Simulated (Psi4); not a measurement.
# BH3O3 (SMILES OB(O)O) at BHLYP/def2-SVPD

Aim: the vertical electron affinity of BH3O3 at BHLYP/def2-SVPD, from 2 runs. 

Program for the calculation: Psi4 1.11.

2 further runs of the same task are left out: 2 set aside as unsound or not needed. Runs told in other sessions of the task aren't counted.

## (1) The structure to begin with

BH3O3: 7 atoms, total charge 0, spin state singlet. As SMILES, `OB(O)O`. The shape is that of a PBE0-D4/def2-TZVP optimisation.

Bond lengths: O1–B2 1.366 Å, B2–O3 1.366 Å, B2–O4 1.366 Å, O1–H5 0.960 Å, O3–H6 0.960 Å, O4–H7 0.959 Å. Angles: O1–B2–O3 120.0°, O1–B2–O4 120.0°, O3–B2–O4 120.0°, B2–O1–H5 112.2°, B2–O3–H6 112.2°, B2–O4–H7 112.2°.

## (2) Energy and gradient at BHLYP/def2-SVPD

Input file calc.in:

```
memory 2.2 GB

molecule mol {
  0 1
  O     -1.329950    -0.251650     0.184550
  B      0.000000     0.000000    -0.000010
  O      0.430260     1.279290    -0.210830
  O      0.899670    -1.027640     0.026210
  H     -1.506600    -1.184610     0.322580
  H     -0.292710     1.910130    -0.207270
  H      1.799320    -0.725540    -0.115220
  symmetry c1
}

set basis def2-SVPD
set reference rks
set puream true
set e_convergence 1e-09
set d_convergence 1e-08
set scf_type pk
set dft_radial_points 99
set dft_spherical_points 590

energy_value, wavefunction = gradient('bhhlyp', return_wfn=True)
oeprop(wavefunction, 'MULLIKEN_CHARGES', 'WIBERG_LOWDIN_INDICES', 'MAYER_INDICES', title='BHHLYP')
```

The run is started by

```sh
psi4 -n 1 calc.in calc.out
```

calc.out:

```text
[...]
  Running in c1 symmetry.
[...]
  Nuclear repulsion =  116.439590226249052
[...]
  Multiplicity = 1
[...]
  Nalpha       = 16
  Nbeta        = 16
[...]
    Number of basis functions: 113
[...]
   @RKS iter   1:  -251.91574587301386   -5.10144e-01   7.85270e-03 ADIIS/DIIS
[...]
   @RKS iter  10:  -252.20974914711789   -6.59384e-12   3.36114e-09 DIIS
[...]
    Orbital Energies [Eh]
    ---------------------
    Doubly Occupied:
       1A    -19.704245     2A    -19.704245     3A    -19.704188
       4A     -7.160542     5A     -1.187713     6A     -1.139152
       7A     -1.139148     8A     -0.666722     9A     -0.635600
      10A     -0.635593    11A     -0.500221    12A     -0.471815
      13A     -0.471812    14A     -0.458063    15A     -0.410899
      16A     -0.410897
[...]
  @RKS Final Energy:  -252.20974914711789
   => Energetics <=
    Nuclear Repulsion Energy =            116.4395902262490523
    One-Electron Energy =                -576.9327772849503617
    Two-Electron Energy =                 224.3519462367738413
    DFT Exchange-Correlation Energy =     -16.0685083251904146
    Empirical Dispersion Energy =           0.0000000000000000
    VV10 Nonlocal Energy =                  0.0000000000000000
    Total Energy =                       -252.2097491471178898
[...]
 Multipole Moments:
 ------------------------------------------------------------------------------------
     Multipole            Electronic (a.u.)      Nuclear  (a.u.)        Total (a.u.)
 ------------------------------------------------------------------------------------
 L = 1.  Multiply by 2.5417464519 to convert [e a0] to [Debye]
 Dipole X            :          0.0000239            0.0000186            0.0000426
 Dipole Y            :          0.0000043           -0.0000181           -0.0000139
 Dipole Z            :         -0.0000089            0.0001280            0.0001191
 Magnitude           :                                                    0.0001272
[...]
  -Total Gradient:
     Atom            X                  Y                   Z
    ------   -----------------  -----------------  -----------------
       1       -0.007483784901     0.007334844197    -0.000067982546
       2        0.000004183820    -0.000003840959     0.000004893830
       3        0.009995690395     0.002721144927    -0.001494751722
       4       -0.002506848493    -0.010038258164     0.001551096901
       5        0.000108910982    -0.007639829268     0.000952391176
       6       -0.006672463952     0.003816874297     0.000286534213
       7        0.006554131321     0.003811528393    -0.001232474107
[...]
  Mulliken Charges: (a.u.)
   Center  Symbol    Alpha    Beta     Spin     Total
       1     O     4.23105  4.23105  0.00000 -0.46210
       2     B     2.06373  2.06373  0.00000  0.87254
       3     O     4.23105  4.23105  0.00000 -0.46210
       4     O     4.23103  4.23103  0.00000 -0.46207
       5     H     0.41437  0.41437  0.00000  0.17125
       6     H     0.41438  0.41438  0.00000  0.17124
       7     H     0.41439  0.41439  0.00000  0.17122
   Total alpha = 16.00000, Total beta = 16.00000, Total charge = -0.00000
  Mayer Bond Indices:
[...]
```

It took 29 s on 1 thread of Intel Xeon at 2.60GHz (Ice Lake), shared host; peak memory 0.83 GiB.

## (3) The doublet anion at the same level

Input file bh3o3.inp:

```
memory 2200 MB

molecule system {
  -1 2
  O
  B 1 1.366074
  O 2 1.366072 1 119.99962
  O 2 1.366066 3 120.00046 1 179.99798
  H 1 0.959516 2 112.19657 4 0.00455
  H 3 0.959509 2 112.19782 4 -179.99761
  H 4 0.959498 2 112.19902 3 0.00501
  symmetry c1
}

set reference uks
set puream true
set e_convergence 1e-09
set d_convergence 1e-08
set scf_type pk
set dft_radial_points 99
set dft_spherical_points 590
set maxiter 100

E, wfn = gradient('bhhlyp/def2-SVPD', return_wfn=True)
```

The run is started by

```sh
psi4 -i bh3o3.inp -o bh3o3.out -n 1
```

bh3o3.out, cut to the lines that bear on the results:

```text
[...]
  Running in c1 symmetry.
[...]
  Nuclear repulsion =  116.439586838403159
[...]
  Multiplicity = 2
[...]
  Nalpha       = 17
  Nbeta        = 16
[...]
    Number of basis functions: 113
[...]
   @UKS iter   1:  -251.57385133773855   -1.68250e-01   9.11404e-03 ADIIS/DIIS
[...]
   @UKS iter  12:  -252.17118778384869   -1.25340e-11   5.71898e-09 DIIS
[...]
   @S^2 Observed:                7.500895029E-01
[...]
  @UKS Final Energy:  -252.17118778384869
   => Energetics <=
    Nuclear Repulsion Energy =            116.4395868384031587
    One-Electron Energy =                -582.1130551481409157
    Two-Electron Energy =                 229.6256632335364145
    DFT Exchange-Correlation Energy =     -16.1233827076473553
    Empirical Dispersion Energy =           0.0000000000000000
    VV10 Nonlocal Energy =                  0.0000000000000000
    Total Energy =                       -252.1711877838486942
  UHF NO Occupations:
  HONO-2 :   15  A 1.9999870
  HONO-1 :   16  A 1.9999870
[...]
 Multipole Moments:
 ------------------------------------------------------------------------------------
     Multipole            Electronic (a.u.)      Nuclear  (a.u.)        Total (a.u.)
 ------------------------------------------------------------------------------------
 L = 1.  Multiply by 2.5417464519 to convert [e a0] to [Debye]
 Dipole X            :         -0.0001520            0.0001259           -0.0000261
 Dipole Y            :         -0.0000261            0.0000334            0.0000074
 Dipole Z            :          0.0000096           -0.0000028            0.0000068
 Magnitude           :                                                    0.0000279
[...]
  -Total Gradient:
     Atom            X                  Y                   Z
    ------   -----------------  -----------------  -----------------
       1       -0.000001606398    -0.002123606572    -0.002454914015
       2        0.000003180642     0.000004943673     0.000003234814
       3       -0.000001735910    -0.001067768297     0.003053229053
       4       -0.000001975780     0.003175411929    -0.000591221558
       5        0.000000650907     0.002254379437    -0.001122717923
       6        0.000000684997    -0.002095180571    -0.001385820381
       7        0.000000802827    -0.000150223066     0.002496649304
[...]
```

Wall time 45 s (1 thread of Intel Xeon at 2.60GHz (Ice Lake), shared host); peak memory 0.83 GiB.

## (4) Outcome

Level: BHLYP/def2-SVPD.

| quantity | value |
| --- | --- |
| singlet BH3O3: total energy | -252.20975 Eh |
| singlet BH3O3: dipole moment | 0.00 D |
| singlet BH3O3: HOMO energy | -11.18 eV |
| singlet BH3O3: LUMO energy | 0.27 eV |
| singlet BH3O3: HOMO–LUMO gap | 11.45 eV |
| singlet BH3O3: largest force on an atom | 0.539 eV/Å |
| doublet anion: total energy | -252.17119 Eh |
| doublet anion: HOMO energy (highest over α and β) | 1.84 eV |
| doublet anion: LUMO energy (lowest over α and β) | 3.65 eV |
| doublet anion: ⟨S²⟩ | 0.750 |
| doublet anion: largest force on an atom | 0.167 eV/Å |
| vertical electron affinity (to the doublet anion) | -1.049 eV |

What this shows: The anion lies 1.05 eV (24 kcal/mol) above the neutral: the electron isn't bound at this level, and such a value depends on the basis. The largest force (singlet BH3O3) is 0.54 eV/Å: the shape isn't a stationary point for this species at this level. The HOMO (doublet anion) lies at positive energy, 1.84 eV, from the functional's self-interaction, a short basis or an electron that isn't bound; only total energies against the neutral tell.
